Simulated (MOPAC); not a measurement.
# CHBrI2 (bromodiiodomethane) at PM6-DH+

What is the vertical ionisation energy of CHBrI2 (bromodiiodomethane) at PM6-DH+? 

The calculation is run with MOPAC 23.2.5.

10 further runs of the same task are left out: 10 set aside as unsound or not needed.

## (1) The molecule

The species is CHBrI2 (5 atoms), meant as a singlet with charge 0. As SMILES, `BrC(I)I`. Geometry: optimised at PM6-DH+.

Bond lengths: Br1–C2 1.928 Å, C2–I3 2.144 Å, C2–I4 2.144 Å, C2–H5 1.112 Å. Angles: Br1–C2–I3 113.0°, Br1–C2–I4 113.0°, I3–C2–I4 112.4°, Br1–C2–H5 107.5°, I3–C2–H5 105.1°, I4–C2–H5 105.1°.

## (2) Vibrational wavenumbers at PM6-DH+

mol.mop

```
PM6-DH+ FORCE SINGLET THERMO(298,398,100) THREADS=1 AUX(PRECISION=6)

BrC(I)I
Br    -0.711045 +1     0.369283 +1     1.771200 +1
C      0.048001 +1     0.111061 +1     0.018094 +1
I      1.504044 +1    -1.461641 +1    -0.040651 +1
I     -1.436500 +1    -0.091275 +1    -1.515618 +1
H      0.608974 +1     1.034825 +1    -0.241931 +1
```

Started as:

```bash
$ mopac mol.mop
```

mol.out:

```text
MOPAC v23.2.5
PM6-DH+ CALCULATION RESULTS
[...]
           Empirical Formula: C H Br I2  =     5 atoms
      MOLECULAR POINT GROUP   :   Cs
[...]
 DIPOLE           X         Y         Z       TOTAL
 POINT-CHG.     0.751    -0.474    -0.995     1.334
 HYBRID        -0.161     0.190     0.399     0.471
 SUM            0.590    -0.284    -0.596     0.885
          GRADIENT NORM =   0.00966
[...]
          ZERO POINT ENERGY       9.599 KCAL/MOL
[...]
 FREQUENCY            86.23         Br1 -- I 3         +16.3% (153.9%)     11.4%
[...]
 FREQUENCY            99.77         I 3 -- I 4         +17.9% (106.4%)      0.0%
[...]
 FREQUENCY           694.20         Br1 -- C 2         +28.2% ( 99.8%)     98.6%
[...]
 FREQUENCY           948.28         C 2 -- H 5         +90.8% ( 99.8%)      0.0%
[...]
 FREQUENCY          1020.45         C 2 -- H 5         +93.4% ( 99.6%)      0.1%
[...]
 FREQUENCY          2628.02         C 2 -- H 5         +98.3% (100.0%)    100.0%
[...]
   TEMP. (K)   PARTITION FUNCTION   H.O.F.    ENTHALPY  HEAT CAPACITY ENTROPY
                                   KCAL/MOL   CAL/MOLE    CAL/K/MOL  CAL/K/MOL
 298.00  VIB.     0.1736D+02                  1706.9167     9.7768    11.3999
         ROT.     0.1794D+07                   888.2803     2.9808    31.5961
         INT.     0.3114D+08                  2595.1970    12.7576    42.9960
         TRA.     0.6242D+28                  1480.4672     4.9680    43.4221
         TOT.                       43.021    4075.6642    17.7256    86.4180
 298.00  VIB.     0.1736D+02                  1706.9167     9.7768    11.3999
         ROT.     0.1794D+07                   888.2803     2.9808    31.5961
[...]
           FORCE CONSTANT IN CARTESIAN COORDINATES (Millidynes/A)
    ATOM   CHEMICAL       X               Y               Z
   NUMBER   SYMBOL  FORCE CONSTANT  FORCE CONSTANT  FORCE CONSTANT
      1      Br        3.085154        0.236542        0.225385
      2       C        3.458058        3.201044        3.908195
      3       I        0.512008        2.092799        0.151746
      4       I        0.511938        0.913811        1.330804
      5       H        0.896466        1.070097        2.977593
[...]
 * JOB ENDED NORMALLY *
[...]
```

It took 0.2 s on 1 thread of Arm Neoverse N1, shared host.

## (3) The doublet cation: a single-point energy at PM6-DH+

input.mop

```
PM6-DH+ UHF 1SCF DISP CHARGE=1 DOUBLET AUX(PRECISION=9) THREADS=1


Br    -0.711045 1     0.369283 1     1.771200 1
C      0.048001 1     0.111061 1     0.018094 1
I      1.504044 1    -1.461641 1    -0.040651 1
I     -1.436500 1    -0.091275 1    -1.515618 1
H      0.608974 1     1.034825 1    -0.241931 1
```

Started as:

```bash
$ mopac input.mop
```

input.out:

```text
MOPAC v23.2.5
PM6-DH+ CALCULATION RESULTS
[...]
           Empirical Formula: C H Br I2  =     5 atoms
      MOLECULAR POINT GROUP   :   Cs
[...]
     SCF FIELD WAS ACHIEVED
[...]
                              SUM =        263.43457 KCAL/MOL = FINAL HEAT OF FORMATION
          TOTAL ENERGY            =       -851.26786 EV
          ELECTRONIC ENERGY       =      -2011.33136 EV
          CORE-CORE REPULSION     =       1160.06350 EV
          COSMO AREA              =        146.49 SQUARE ANGSTROMS
          COSMO VOLUME            =        144.91 CUBIC ANGSTROMS
          IONIZATION POTENTIAL    =         14.522244 EV
          ALPHA SOMO LUMO (EV)    =        -14.565 -7.455
          BETA  SOMO LUMO (EV)    =        -14.522 -9.056
          NO. OF ALPHA ELECTRONS  =         13
          NO. OF BETA  ELECTRONS  =         12
          MOLECULAR WEIGHT        =        346.7319         POINT GROUP:  Cs
[...]
                             CARTESIAN COORDINATES
   1   Br       -0.711045000     0.369283000     1.771200000
   2    C        0.048001000     0.111061000     0.018094000
   3    I        1.504044000    -1.461641000    -0.040651000
   4    I       -1.436500000    -0.091275000    -1.515618000
   5    H        0.608974000     1.034825000    -0.241931000
           Empirical Formula: C H Br I2  =     5 atoms
      MOLECULAR POINT GROUP   :   Cs
[...]
              NET ATOMIC CHARGES AND DIPOLE CONTRIBUTIONS
  ATOM NO.   TYPE          CHARGE      No. of ELECS.   s-Pop       p-Pop       d-Pop
    1         Br           0.117176        6.8828     1.98818     4.88603     0.00862
    2          C          -0.229413        4.2294     1.12971     3.09970
    3          I           0.612092        6.3879     1.97469     4.40684     0.00637
    4          I           0.243558        6.7564     1.98172     4.76886     0.00587
    5          H           0.256587        0.7434     0.74341
 DIPOLE           X         Y         Z       TOTAL
 POINT-CHG.     3.691    -0.755    -0.438     3.792
 HYBRID        -0.072    -0.501     0.120     0.520
 SUM            3.618    -1.256    -0.318     3.843
[...]
                    (S**2)  =    0.831629
[...]
 * JOB ENDED NORMALLY *
[...]
```

Wall time 0.34 s (1 thread of Arm Neoverse N1, shared host).

## (4) Outcome

Level: PM6-DH+.

| quantity | value |
| --- | --- |
| run 2, PM6-DH+: heat of formation | 43.0 kcal/mol |
| run 2, PM6-DH+: lowest harmonic wavenumber | 86 cm⁻¹ |
| run 2, PM6-DH+: highest harmonic wavenumber | 2628 cm⁻¹ |
| run 2, PM6-DH+: zero-point energy | 40.2 kJ/mol |
| doublet cation: total energy | -31.28352 Eh |
| doublet cation: HOMO energy (over α and β) | -14.52 eV |
| doublet cation: LUMO energy (over α and β) | -9.06 eV |
| doublet cation: dispersion energy | -1.73 kJ/mol |
| doublet cation: heat of formation | 263.4 kcal/mol |
| doublet cation: ⟨S²⟩ | 0.832 |
| vertical ionisation energy (to the doublet cation) | 9.558 eV |

In words: The vertical ionisation energy comes to 9.56 eV (220 kcal/mol). All 9 modes (run 2, PM6-DH+) are real, so the shape is a minimum at this level.
